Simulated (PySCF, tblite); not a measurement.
# CH₁₂BFN₂OP₂Si₃, a complex of two parts as drawn: infrared bands, NMR shifts, interaction energy and core binding energies, part 2 of 4

tblite 0.8.0 and PySCF 2.14.0. Atoms count from 0, parts from 1. The steps go on from the part before.

## Step 4: Shielding tensors: PBE0/pcSseg-1

What the job is given:

```
{"job": {"kind": "nmr", "xc": "PBE0", "basis": "pcSseg-1"}, "charge": 0, "multiplicity": 1, "parts": [{"atoms": "0-13", "charge": 0, "multiplicity": 1}, {"atoms": "14-22", "charge": 0, "multiplicity": 1}]}
O     -0.052363     0.036446    -2.263547
C     -1.120718    -0.064164    -1.672829
N     -1.163565    -0.338299    -0.381109
Si    -2.168055     0.200046     0.965980
N     -0.626352     0.249818     1.794308
Si     0.391141    -0.295839     0.490638
P      1.632761     1.063536    -0.766441
H     -2.079857     0.051014    -2.193108
H     -2.787147     1.494696     0.751087
H     -3.010745    -0.908731     1.385445
H     -0.398090     0.532817     2.730590
H      0.883521    -1.661494     0.667581
H      2.255717     0.236997    -1.681253
H      2.761136     1.191541     0.061288
B      1.176218     2.953476    -1.062592
P     -0.519009     3.341526    -1.940651
Si    -0.292081     2.460664    -3.958218
F     -1.670775     1.685275    -4.314763
H      2.091356     3.403840    -1.676783
H      1.142008     3.332026     0.074551
H     -1.291211     2.310606    -1.398358
H     -0.284829     3.575166    -4.905392
H      0.736035     1.488301    -4.313091
```

Level: GIAO PBE0/pcSseg-1 NMR shielding, non-relativistic, gas phase.

The program printed:

```text
coarse grid: 22032 points
cycle   1  E = -1904.6536087505  dE =  1.589e+00  |g| = 1.061e+00  |ddm| = 4.577e+00
cycle   2  E = -1904.1428396732  dE =  5.108e-01  |g| = 1.921e+00  |ddm| = 2.516e+00
cycle   3  E = -1904.8532841691  dE = -7.104e-01  |g| = 3.813e-01  |ddm| = 1.773e+00
cycle   4  E = -1904.8820027927  dE = -2.872e-02  |g| = 9.524e-02  |ddm| = 3.866e-01
cycle   5  E = -1904.8836299326  dE = -1.627e-03  |g| = 2.748e-02  |ddm| = 1.041e-01
cycle   6  E = -1904.8838244491  dE = -1.945e-04  |g| = 8.223e-03  |ddm| = 4.488e-02
cycle   7  E = -1904.8838417490  dE = -1.730e-05  |g| = 1.761e-03  |ddm| = 1.058e-02
cycle   8  E = -1904.8838423860  dE = -6.370e-07  |g| = 6.082e-04  |ddm| = 2.614e-03
final grid: 191312 points
cycle   9  E = -1904.9571076082  dE = -3.775e-05  |g| = 1.206e-02  |ddm| = 4.135e-02
cycle  10  E = -1904.9570290995  dE =  7.851e-05  |g| = 2.333e-02  |ddm| = 2.630e-02
cycle  11  E = -1904.9571359865  dE = -1.069e-04  |g| = 2.432e-03  |ddm| = 1.820e-02
cycle  12  E = -1904.9571372832  dE = -1.297e-06  |g| = 4.337e-04  |ddm| = 2.600e-03
cycle  13  E = -1904.9571373195  dE = -3.630e-08  |g| = 1.751e-04  |ddm| = 6.278e-04
cycle  14  E = -1904.9571373256  dE = -6.135e-09  |g| = 4.211e-05  |ddm| = 1.894e-04
cycle  15  E = -1904.9571373260  dE = -4.179e-10  |g| = 1.427e-05  |ddm| = 6.778e-05
converged SCF energy = -1904.9571373260

GIAO shielding tensors (ppm)
atom      isotropic    diamagn.    paramagn.     s11        s22        s33       span
  0 O     -113.746     409.984    -523.729   -347.536   -232.450    238.749    586.285
  1 C        9.746     249.153    -239.406    -71.792     -3.783    104.814    176.606
  2 N      127.458     340.055    -212.597     39.366    142.944    200.063    160.697
  3 Si     370.305     882.059    -511.754    340.460    373.517    396.938     56.478
  4 N      243.832     326.141     -82.309    208.627    249.146    273.723     65.096
  5 Si     359.888     882.719    -522.831    327.880    354.359    397.424     69.544
  6 P      498.446     969.732    -471.285    436.913    500.325    558.101    121.189
  7 H       23.431      29.929      -6.498     19.551     24.611     26.130      6.579
  8 H       25.881      29.834      -3.953     22.058     25.166     30.419      8.362
  9 H       25.987      29.386      -3.399     22.646     23.118     32.197      9.551
 10 H       31.168      32.478      -1.310     23.593     25.695     44.217     20.624
 11 H       25.351      30.702      -5.350     21.028     23.292     31.734     10.706
 12 H       26.980      32.883      -5.903     22.478     24.858     33.604     11.126
 13 H       28.065      32.102      -4.036     23.494     24.864     35.839     12.345
 14 B      141.267     190.604     -49.338    121.743    147.396    154.662     32.919
 15 P      561.447     969.089    -407.642    486.086    505.946    692.307    206.221
 16 Si     330.103     875.686    -545.583    262.865    323.986    403.458    140.593
 17 F      408.715     468.368     -59.654    359.214    414.728    452.202     92.988
 18 H       29.656      30.182      -0.526     24.948     29.136     34.885      9.937
 19 H       29.480      29.609      -0.130     24.295     29.817     34.327     10.031
 20 H       31.820      35.011      -3.191     26.576     29.240     39.644     13.067
 21 H       26.113      26.132      -0.019     22.472     23.910     31.956      9.484
 22 H       25.940      29.015      -3.075     23.017     25.418     29.386      6.369

== part 1 alone, relaxed ==
coarse grid: 13512 points
cycle   1  E = -1146.5751050018  dE =  1.123e+00  |g| = 9.168e-01  |ddm| = 3.591e+00
cycle   2  E = -1146.0414238374  dE =  5.337e-01  |g| = 1.840e+00  |ddm| = 2.337e+00
cycle   3  E = -1146.7222686663  dE = -6.808e-01  |g| = 3.113e-01  |ddm| = 1.815e+00
cycle   4  E = -1146.7404103637  dE = -1.814e-02  |g| = 1.112e-01  |ddm| = 3.247e-01
cycle   5  E = -1146.7428631624  dE = -2.453e-03  |g| = 1.753e-02  |ddm| = 9.998e-02
cycle   6  E = -1146.7429317640  dE = -6.860e-05  |g| = 6.414e-03  |ddm| = 2.993e-02
cycle   7  E = -1146.7429425593  dE = -1.080e-05  |g| = 1.267e-03  |ddm| = 9.539e-03
cycle   8  E = -1146.7429429114  dE = -3.521e-07  |g| = 5.013e-04  |ddm| = 1.746e-03
final grid: 117784 points
cycle   9  E = -1146.7878574486  dE = -8.305e-06  |g| = 1.075e-02  |ddm| = 2.149e-02
cycle  10  E = -1146.7877885438  dE =  6.890e-05  |g| = 2.168e-02  |ddm| = 2.264e-02
cycle  11  E = -1146.7878790158  dE = -9.047e-05  |g| = 1.489e-03  |ddm| = 1.572e-02
cycle  12  E = -1146.7878794604  dE = -4.446e-07  |g| = 3.158e-04  |ddm| = 1.496e-03
cycle  13  E = -1146.7878794789  dE = -1.846e-08  |g| = 1.123e-04  |ddm| = 4.021e-04
cycle  14  E = -1146.7878794817  dE = -2.829e-09  |g| = 2.134e-05  |ddm| = 1.229e-04
cycle  15  E = -1146.7878794818  dE = -9.049e-11  |g| = 6.032e-06  |ddm| = 2.460e-05
converged SCF energy = -1146.7878794818

GIAO shielding tensors (ppm)
atom      isotropic    diamagn.    paramagn.     s11        s22        s33       span
  0 O     -128.826     402.259    -531.084   -413.864   -252.020    279.407    693.271
  1 C       19.587     244.775    -225.188    -70.439     32.328     96.872    167.310
  2 N      135.250     337.161    -201.910     51.325    136.789    217.636    166.311
  3 Si     374.152     881.769    -507.618    353.867    361.272    407.316     53.448
  4 N      244.871     325.084     -80.213    219.188    240.681    274.744     55.556
  5 Si     339.972     881.658    -541.685    288.393    356.605    374.920     86.527
  6 P      603.998     968.642    -364.644    565.388    612.666    633.939     68.550
  7 H       23.502      27.339      -3.837     19.512     23.123     27.871      8.359
  8 H       25.928      30.008      -4.081     22.745     23.495     31.542      8.797
  9 H       25.918      29.493      -3.576     22.822     23.105     31.825      9.003
 10 H       31.500      32.166      -0.666     24.026     26.821     43.652     19.626
 11 H       25.161      30.106      -4.945     21.261     23.503     30.718      9.456
 12 H       29.198      30.975      -1.778     22.698     27.581     37.314     14.616
 13 H       30.316      29.895       0.422     25.569     26.748     38.632     13.063

== part 2 alone, relaxed ==
coarse grid: 8520 points
cycle   1  E = -758.0759846002  dE =  1.581e-01  |g| = 5.398e-01  |ddm| = 2.617e+00
cycle   2  E = -758.0183259438  dE =  5.766e-02  |g| = 8.378e-01  |ddm| = 1.036e+00
cycle   3  E = -758.1276545757  dE = -1.093e-01  |g| = 4.172e-02  |ddm| = 6.252e-01
cycle   4  E = -758.1279885960  dE = -3.340e-04  |g| = 2.255e-02  |ddm| = 7.679e-02
cycle   5  E = -758.1281494407  dE = -1.608e-04  |g| = 4.364e-03  |ddm| = 3.130e-02
cycle   6  E = -758.1281552495  dE = -5.809e-06  |g| = 1.662e-03  |ddm| = 7.845e-03
final grid: 73528 points
cycle   7  E = -758.1548977585  dE = -1.802e-05  |g| = 5.334e-03  |ddm| = 1.824e-02
cycle   8  E = -758.1548920502  dE =  5.708e-06  |g| = 6.566e-03  |ddm| = 1.339e-02
cycle   9  E = -758.1549067156  dE = -1.467e-05  |g| = 4.082e-04  |ddm| = 8.509e-03
cycle  10  E = -758.1549067714  dE = -5.579e-08  |g| = 8.551e-05  |ddm| = 7.133e-04
cycle  11  E = -758.1549067732  dE = -1.852e-09  |g| = 3.275e-05  |ddm| = 1.240e-04
cycle  12  E = -758.1549067735  dE = -2.588e-10  |g| = 1.003e-05  |ddm| = 4.227e-05
converged SCF energy = -758.1549067735

GIAO shielding tensors (ppm)
atom      isotropic    diamagn.    paramagn.     s11        s22        s33       span
  0 B       19.006     197.161    -178.155    -87.361     -8.149    152.529    239.890
  1 P      455.838     971.015    -515.177    275.637    509.693    582.183    306.546
  2 Si     344.401     877.019    -532.618    284.949    331.012    417.243    132.294
  3 F      395.916     466.916     -71.000    357.303    399.562    430.884     73.581
  4 H       23.567      30.047      -6.481     14.114     27.738     28.848     14.735
  5 H       23.195      29.484      -6.289     14.335     27.216     28.034     13.700
  6 H       28.015      31.616      -3.601     23.513     26.209     34.324     10.811
  7 H       25.873      28.796      -2.924     22.650     24.354     30.614      7.964
  8 H       25.898      28.736      -2.839     22.152     25.016     30.524      8.372
```

It took 2.9 min on 1 thread of Arm Neoverse V1, shared host; peak memory 1.4 GiB.

Shifts follow as δ = σ(reference) − σ, with reference shieldings (ppm) from runs at the same level and on the same kind of geometry: ¹H TMS 31.72, ¹³C TMS 186.9, ²⁹Si TMS 349.2, ¹⁹F CFCl3 170.9, ¹⁵N NH3 267.7, ¹⁷O H2O 336.1, ³¹P H3PO4 318.4, ¹¹B BF3·OEt2 100.1. The references are single molecules in the gas phase, so shifts against H2O, NH3, PH3, H3PO4 or CFCl3 are not on the usual liquid scales and can be off by tens of ppm.

| atoms | environment | σ (ppm) | δ (ppm) |
| --- | --- | --- | --- |
| C1 | carbon bonded to N, O, H | 9.7 | 177.2 |
| H7 | hydrogen on a carbon bonded to N, O | 23.43 | 8.29 |
| H11 | hydrogen on a silicon bonded to 2 N, P | 25.35 | 6.37 |
| H8 | hydrogen on a silicon bonded to 2 N | 25.88 | 5.84 |
| H22 | hydrogen on a silicon bonded to F, P | 25.94 | 5.78 |
| H9 | hydrogen on a silicon bonded to 2 N | 25.99 | 5.73 |
| H21 | hydrogen on a silicon bonded to F, P | 26.11 | 5.60 |
| H12 | hydrogen on a phosphorus bonded to B, Si | 26.98 | 4.74 |
| H13 | hydrogen on a phosphorus bonded to B, Si | 28.07 | 3.65 |
| H19 | hydrogen on a boron bonded to 2 P | 29.48 | 2.24 |
| H18 | hydrogen on a boron bonded to 2 P | 29.66 | 2.06 |
| H10 | hydrogen on a nitrogen bonded to 2 Si | 31.17 | 0.55 |
| H20 | hydrogen on a phosphorus bonded to B, Si | 31.82 | -0.10 |
| O0 | oxygen bonded to C | -113.7 | 449.8 |
| N2 | nitrogen bonded to C, 2 Si | 127.5 | 140.3 |
| N4 | nitrogen bonded to 2 Si, H | 243.8 | 23.9 |
| Si16 | silicon bonded to F, P, 2 H | 330.1 | 19.1 |
| Si5 | silicon bonded to 2 N, P, H | 359.9 | -10.7 |
| Si3 | silicon bonded to 2 N, 2 H | 370.3 | -21.1 |
| P6 | phosphorus bonded to B, Si, 2 H | 498.4 | -180.1 |
| P15 | phosphorus bonded to B, Si, H | 561.4 | -243.1 |
| B14 | boron bonded to 2 P, 2 H | 141.3 | -41.2 |
| F17 | fluorine bonded to Si | 408.7 | -237.8 |

Charges from the same density, by scheme (e):

| atoms | Mulliken | IAO | Hirshfeld | ESP fit |
| --- | --- | --- | --- | --- |
| O0 | -0.51 | -0.51 | -0.20 | -0.43 |
| C1 | 0.47 | 0.32 | 0.15 | 0.38 |
| N2 | -0.82 | -0.71 | -0.23 | -0.56 |
| Si3 | 0.87 | 1.03 | 0.46 | 0.79 |
| N4 | -0.78 | -0.93 | -0.33 | -0.85 |
| Si5 | 0.91 | 0.97 | 0.42 | 0.81 |
| P6 | -0.12 | 0.42 | 0.20 | -0.02 |
| B14 | -0.37 | -0.61 | -0.13 | 0.42 |
| P15 | -0.28 | -0.06 | -0.08 | -0.63 |
| Si16 | 0.82 | 0.90 | 0.33 | 0.88 |
| F17 | -0.45 | -0.56 | -0.22 | -0.39 |

Mayer bond orders: O0–C1 1.70, C1–N2 1.21, N2–Si3 0.80, Si3–N4 0.95, N4–Si5 1.01, Si5–P6 0.84, Si5–N2 0.79, B14–P15 0.99, P15–Si16 0.97, Si16–F17 0.85, P6–B14 0.71.

Ring of atoms N2, Si3, N4, Si5: NICS(0) -6.7, NICS(1) -1.6, NICS(1)zz -0.7 ppm (means of both faces).

Against the parts alone, each relaxed by itself:

| atom | σ alone (ppm) | σ in the cluster | shift on binding (ppm) |
| --- | --- | --- | --- |
| B14 | 19.01 | 141.27 | -122.26 |
| P15 | 455.84 | 561.45 | -105.61 |
| P6 | 604.00 | 498.45 | +105.55 |
| Si5 | 339.97 | 359.89 | -19.92 |
| O0 | -128.83 | -113.75 | -15.08 |
| H19 | 23.19 | 29.48 | -6.29 |
| H18 | 23.57 | 29.66 | -6.09 |
| H20 | 28.02 | 31.82 | -3.80 |
| H13 | 30.32 | 28.07 | +2.25 |

## Step 5: Counterpoise and decomposition: PBE0-D3(BJ)/def2-SVP

Settings changed since step 4:

```diff
@@ -1,2 +1,2 @@
-{"job": {"kind": "nmr", "xc": "PBE0", "basis": "pcSseg-1"}, "charge": 0, "multiplicity": 1, "parts": [{"atoms": "0-13", "charge": 0, "multiplicity": 1}, {"atoms": "14-22", "charge": 0, "multiplicity": 1}]}
+{"job": {"kind": "inter", "xc": "PBE0", "basis": "def2-SVP", "disp": "d3bj", "pairs": false}, "charge": 0, "multiplicity": 1, "parts": [{"atoms": "0-13", "charge": 0, "multiplicity": 1}, {"atoms": "14-22", "charge": 0, "multiplicity": 1}]}
 O     -0.052363     0.036446    -2.263547
```

With the program's defaults for keys left out, this is: PBE0-D3(BJ)/def2-SVP interaction energy, counterpoise and uncorrected, gas phase.

The program printed:

```text
part 1, own basis, geometry of the cluster
coarse grid: 13512 points
cycle   1  E = -1146.0681206632  dE =  1.135e+00  |g| = 8.794e-01  |ddm| = 3.911e+00
cycle   2  E = -1145.4844112755  dE =  5.837e-01  |g| = 1.857e+00  |ddm| = 2.737e+00
cycle   3  E = -1146.2098716350  dE = -7.255e-01  |g| = 3.231e-01  |ddm| = 2.145e+00
cycle   4  E = -1146.2305691150  dE = -2.070e-02  |g| = 1.095e-01  |ddm| = 3.707e-01
cycle   5  E = -1146.2331209430  dE = -2.552e-03  |g| = 1.623e-02  |ddm| = 1.116e-01
cycle   6  E = -1146.2331941824  dE = -7.324e-05  |g| = 5.508e-03  |ddm| = 3.372e-02
cycle   7  E = -1146.2332035988  dE = -9.416e-06  |g| = 1.407e-03  |ddm| = 9.404e-03
final grid: 117784 points
cycle   8  E = -1146.3685033858  dE =  1.754e-06  |g| = 1.205e-02  |ddm| = 2.646e-02
cycle   9  E = -1146.3684095976  dE =  9.379e-05  |g| = 2.448e-02  |ddm| = 3.046e-02
cycle  10  E = -1146.3685326036  dE = -1.230e-04  |g| = 1.930e-03  |ddm| = 2.136e-02
cycle  11  E = -1146.3685334307  dE = -8.270e-07  |g| = 2.707e-04  |ddm| = 1.938e-03
cycle  12  E = -1146.3685334470  dE = -1.632e-08  |g| = 9.535e-05  |ddm| = 4.094e-04
cycle  13  E = -1146.3685334494  dE = -2.355e-09  |g| = 2.184e-05  |ddm| = 1.266e-04
cycle  14  E = -1146.3685334495  dE = -1.173e-10  |g| = 5.844e-06  |ddm| = 3.382e-05
converged SCF energy = -1146.3685334495

part 2, own basis, geometry of the cluster
coarse grid: 8520 points
cycle   1  E = -757.7200786183  dE =  5.616e-02  |g| = 5.422e-01  |ddm| = 2.761e+00
cycle   2  E = -757.6519751057  dE =  6.810e-02  |g| = 8.548e-01  |ddm| = 1.205e+00
cycle   3  E = -757.7745194957  dE = -1.225e-01  |g| = 3.694e-02  |ddm| = 7.494e-01
cycle   4  E = -757.7748322310  dE = -3.127e-04  |g| = 1.765e-02  |ddm| = 7.328e-02
cycle   5  E = -757.7749452196  dE = -1.130e-04  |g| = 2.118e-03  |ddm| = 2.820e-02
cycle   6  E = -757.7749470100  dE = -1.790e-06  |g| = 4.820e-04  |ddm| = 3.885e-03
final grid: 73528 points
cycle   7  E = -757.8646330616  dE = -1.219e-05  |g| = 3.173e-03  |ddm| = 1.889e-02
cycle   8  E = -757.8646295518  dE =  3.510e-06  |g| = 4.315e-03  |ddm| = 9.485e-03
cycle   9  E = -757.8646368623  dE = -7.311e-06  |g| = 2.712e-04  |ddm| = 5.978e-03
cycle  10  E = -757.8646368954  dE = -3.304e-08  |g| = 4.810e-05  |ddm| = 4.959e-04
cycle  11  E = -757.8646368962  dE = -8.519e-10  |g| = 1.585e-05  |ddm| = 7.753e-05
converged SCF energy = -757.8646368962

part 1, own basis, relaxed alone
coarse grid: 13512 points
cycle   1  E = -1146.0807749763  dE =  1.088e+00  |g| = 8.962e-01  |ddm| = 3.896e+00
cycle   2  E = -1145.5255045270  dE =  5.553e-01  |g| = 1.836e+00  |ddm| = 2.896e+00
cycle   3  E = -1146.2290898694  dE = -7.036e-01  |g| = 3.043e-01  |ddm| = 2.275e+00
cycle   4  E = -1146.2472659265  dE = -1.818e-02  |g| = 1.118e-01  |ddm| = 3.600e-01
cycle   5  E = -1146.2499092573  dE = -2.643e-03  |g| = 1.549e-02  |ddm| = 1.067e-01
cycle   6  E = -1146.2499734937  dE = -6.424e-05  |g| = 5.724e-03  |ddm| = 3.002e-02
cycle   7  E = -1146.2499833842  dE = -9.891e-06  |g| = 1.291e-03  |ddm| = 9.215e-03
final grid: 117784 points
cycle   8  E = -1146.3854481365  dE =  3.767e-07  |g| = 1.169e-02  |ddm| = 2.514e-02
cycle   9  E = -1146.3853653433  dE =  8.279e-05  |g| = 2.330e-02  |ddm| = 2.916e-02
cycle  10  E = -1146.3854754512  dE = -1.101e-04  |g| = 1.802e-03  |ddm| = 2.034e-02
cycle  11  E = -1146.3854761768  dE = -7.256e-07  |g| = 2.566e-04  |ddm| = 1.887e-03
cycle  12  E = -1146.3854761914  dE = -1.458e-08  |g| = 8.822e-05  |ddm| = 3.905e-04
cycle  13  E = -1146.3854761934  dE = -2.011e-09  |g| = 1.925e-05  |ddm| = 1.189e-04
cycle  14  E = -1146.3854761935  dE = -9.368e-11  |g| = 4.893e-06  |ddm| = 2.735e-05
converged SCF energy = -1146.3854761935

part 2, own basis, relaxed alone
coarse grid: 8520 points
cycle   1  E = -757.7457488425  dE =  1.428e-01  |g| = 5.444e-01  |ddm| = 2.800e+00
cycle   2  E = -757.6799118164  dE =  6.584e-02  |g| = 8.444e-01  |ddm| = 1.168e+00
cycle   3  E = -757.8023178724  dE = -1.224e-01  |g| = 3.932e-02  |ddm| = 7.055e-01
cycle   4  E = -757.8026194516  dE = -3.016e-04  |g| = 2.274e-02  |ddm| = 8.169e-02
cycle   5  E = -757.8028101110  dE = -1.907e-04  |g| = 4.373e-03  |ddm| = 3.334e-02
cycle   6  E = -757.8028164225  dE = -6.311e-06  |g| = 1.202e-03  |ddm| = 7.581e-03
final grid: 73528 points
cycle   7  E = -757.8908917550  dE = -1.236e-05  |g| = 4.450e-03  |ddm| = 2.037e-02
cycle   8  E = -757.8908873970  dE =  4.358e-06  |g| = 5.510e-03  |ddm| = 1.294e-02
cycle   9  E = -757.8908989138  dE = -1.152e-05  |g| = 3.483e-04  |ddm| = 7.730e-03
cycle  10  E = -757.8908989613  dE = -4.749e-08  |g| = 8.949e-05  |ddm| = 6.011e-04
cycle  11  E = -757.8908989634  dE = -2.102e-09  |g| = 3.278e-05  |ddm| = 1.282e-04
cycle  12  E = -757.8908989636  dE = -2.440e-10  |g| = 1.160e-05  |ddm| = 3.913e-05
converged SCF energy = -757.8908989636

cluster
final grid: 191312 points
cycle   1  E = -1904.2715840053  dE = -1.303e-01  |g| = 2.565e-01  |ddm| = 1.861e+00
cycle   2  E = -1904.2642037067  dE =  7.380e-03  |g| = 2.921e-01  |ddm| = 7.507e-01
cycle   3  E = -1904.2950064467  dE = -3.080e-02  |g| = 3.228e-02  |ddm| = 4.485e-01
cycle   4  E = -1904.2953360908  dE = -3.296e-04  |g| = 1.335e-02  |ddm| = 7.085e-02
cycle   5  E = -1904.2953702137  dE = -3.412e-05  |g| = 6.871e-03  |ddm| = 2.027e-02
cycle   6  E = -1904.2953799657  dE = -9.752e-06  |g| = 2.170e-03  |ddm| = 8.758e-03
cycle   7  E = -1904.2953809889  dE = -1.023e-06  |g| = 5.349e-04  |ddm| = 2.560e-03
cycle   8  E = -1904.2953810505  dE = -6.154e-08  |g| = 1.457e-04  |ddm| = 8.151e-04
cycle   9  E = -1904.2953810562  dE = -5.720e-09  |g| = 4.763e-05  |ddm| = 2.557e-04
cycle  10  E = -1904.2953810567  dE = -5.080e-10  |g| = 1.502e-05  |ddm| = 6.707e-05
converged SCF energy = -1904.2953810567

part 1 in the basis of the cluster
final grid: 191312 points
cycle   1  E = -1146.3740469887  dE = -5.524e-03  |g| = 1.239e-02  |ddm| = 6.536e-01
cycle   2  E = -1146.3740609784  dE = -1.399e-05  |g| = 1.620e-02  |ddm| = 4.309e-02
cycle   3  E = -1146.3741120540  dE = -5.108e-05  |g| = 4.842e-03  |ddm| = 1.874e-02
cycle   4  E = -1146.3741158327  dE = -3.779e-06  |g| = 2.250e-03  |ddm| = 5.961e-03
cycle   5  E = -1146.3741170146  dE = -1.182e-06  |g| = 4.157e-04  |ddm| = 2.349e-03
cycle   6  E = -1146.3741170518  dE = -3.719e-08  |g| = 1.115e-04  |ddm| = 4.823e-04
cycle   7  E = -1146.3741170548  dE = -2.993e-09  |g| = 1.977e-05  |ddm| = 1.331e-04
cycle   8  E = -1146.3741170549  dE = -1.005e-10  |g| = 7.288e-06  |ddm| = 3.085e-05
converged SCF energy = -1146.3741170549

part 2 in the basis of the cluster
final grid: 191312 points
cycle   1  E = -757.8675757086  dE = -2.949e-03  |g| = 8.198e-03  |ddm| = 4.984e-01
cycle   2  E = -757.8675837556  dE = -8.047e-06  |g| = 9.243e-03  |ddm| = 2.866e-02
cycle   3  E = -757.8675990314  dE = -1.528e-05  |g| = 1.503e-03  |ddm| = 9.851e-03
cycle   4  E = -757.8675994511  dE = -4.197e-07  |g| = 2.945e-04  |ddm| = 2.037e-03
cycle   5  E = -757.8675994835  dE = -3.237e-08  |g| = 6.021e-05  |ddm| = 5.742e-04
cycle   6  E = -757.8675994848  dE = -1.344e-09  |g| = 1.315e-05  |ddm| = 1.117e-04
cycle   7  E = -757.8675994849  dE = -5.434e-11  |g| = 6.595e-06  |ddm| = 2.974e-05
converged SCF energy = -757.8675994849

Interaction energy (kcal/mol)
  counterpoise      -40.680
  uncorrected       -46.056
  dispersion part    -7.005
  deformation        26.945
  binding           -13.735

Decomposition of the uncorrected value (kcal/mol)
  electrostatic     -80.618
  Pauli             138.288
  orbital           -96.721
  dispersion         -7.005

Charge of each part in the cluster: 0.225 -0.225
```

It took 2 min on 1 thread of Arm Neoverse V1, shared host; peak memory 0.95 GiB.

Contacts at this geometry (a selection, picked against the atoms' radii; other short pairs can be missing):

| atoms | distance (Å) | kind (by distance and angle) | angle (°) |
| --- | --- | --- | --- |
| P6···B14 | 1.97 | bonding distance | – |
| Si16···O0 | 2.97 | tetrel bond | 173 |

The decomposition goes in steps from the parts' own densities: electrostatics between them unchanged, then the rise on making their orbitals orthogonal (called Pauli here; it holds the exchange-correlation between the parts too, so it can be small or negative at long range), then orbital relaxation, then the dispersion term. Charges of the parts share the cluster's density out in proportion to the parts' own densities.

The SCF energies in the log hold no dispersion term; the tabulated energies do.

The parts:

| part | SMILES | deformation (kcal/mol) | HOMO alone (eV) | charge in the cluster (e) |
| --- | --- | --- | --- | --- |
| 1 | O=CN1[SiH2]N[SiH]1P | 10.45 | -7.25 | 0.225 |
| 2 | BP[SiH2]F | 16.49 | -7.76 | -0.225 |

At this geometry P6 and B14 of different parts are bonded (1.97 Å), so this energy is mostly that of cutting a chemical bond between strained fragments, not an intermolecular interaction.

(Part 2 of 4 ends here.)
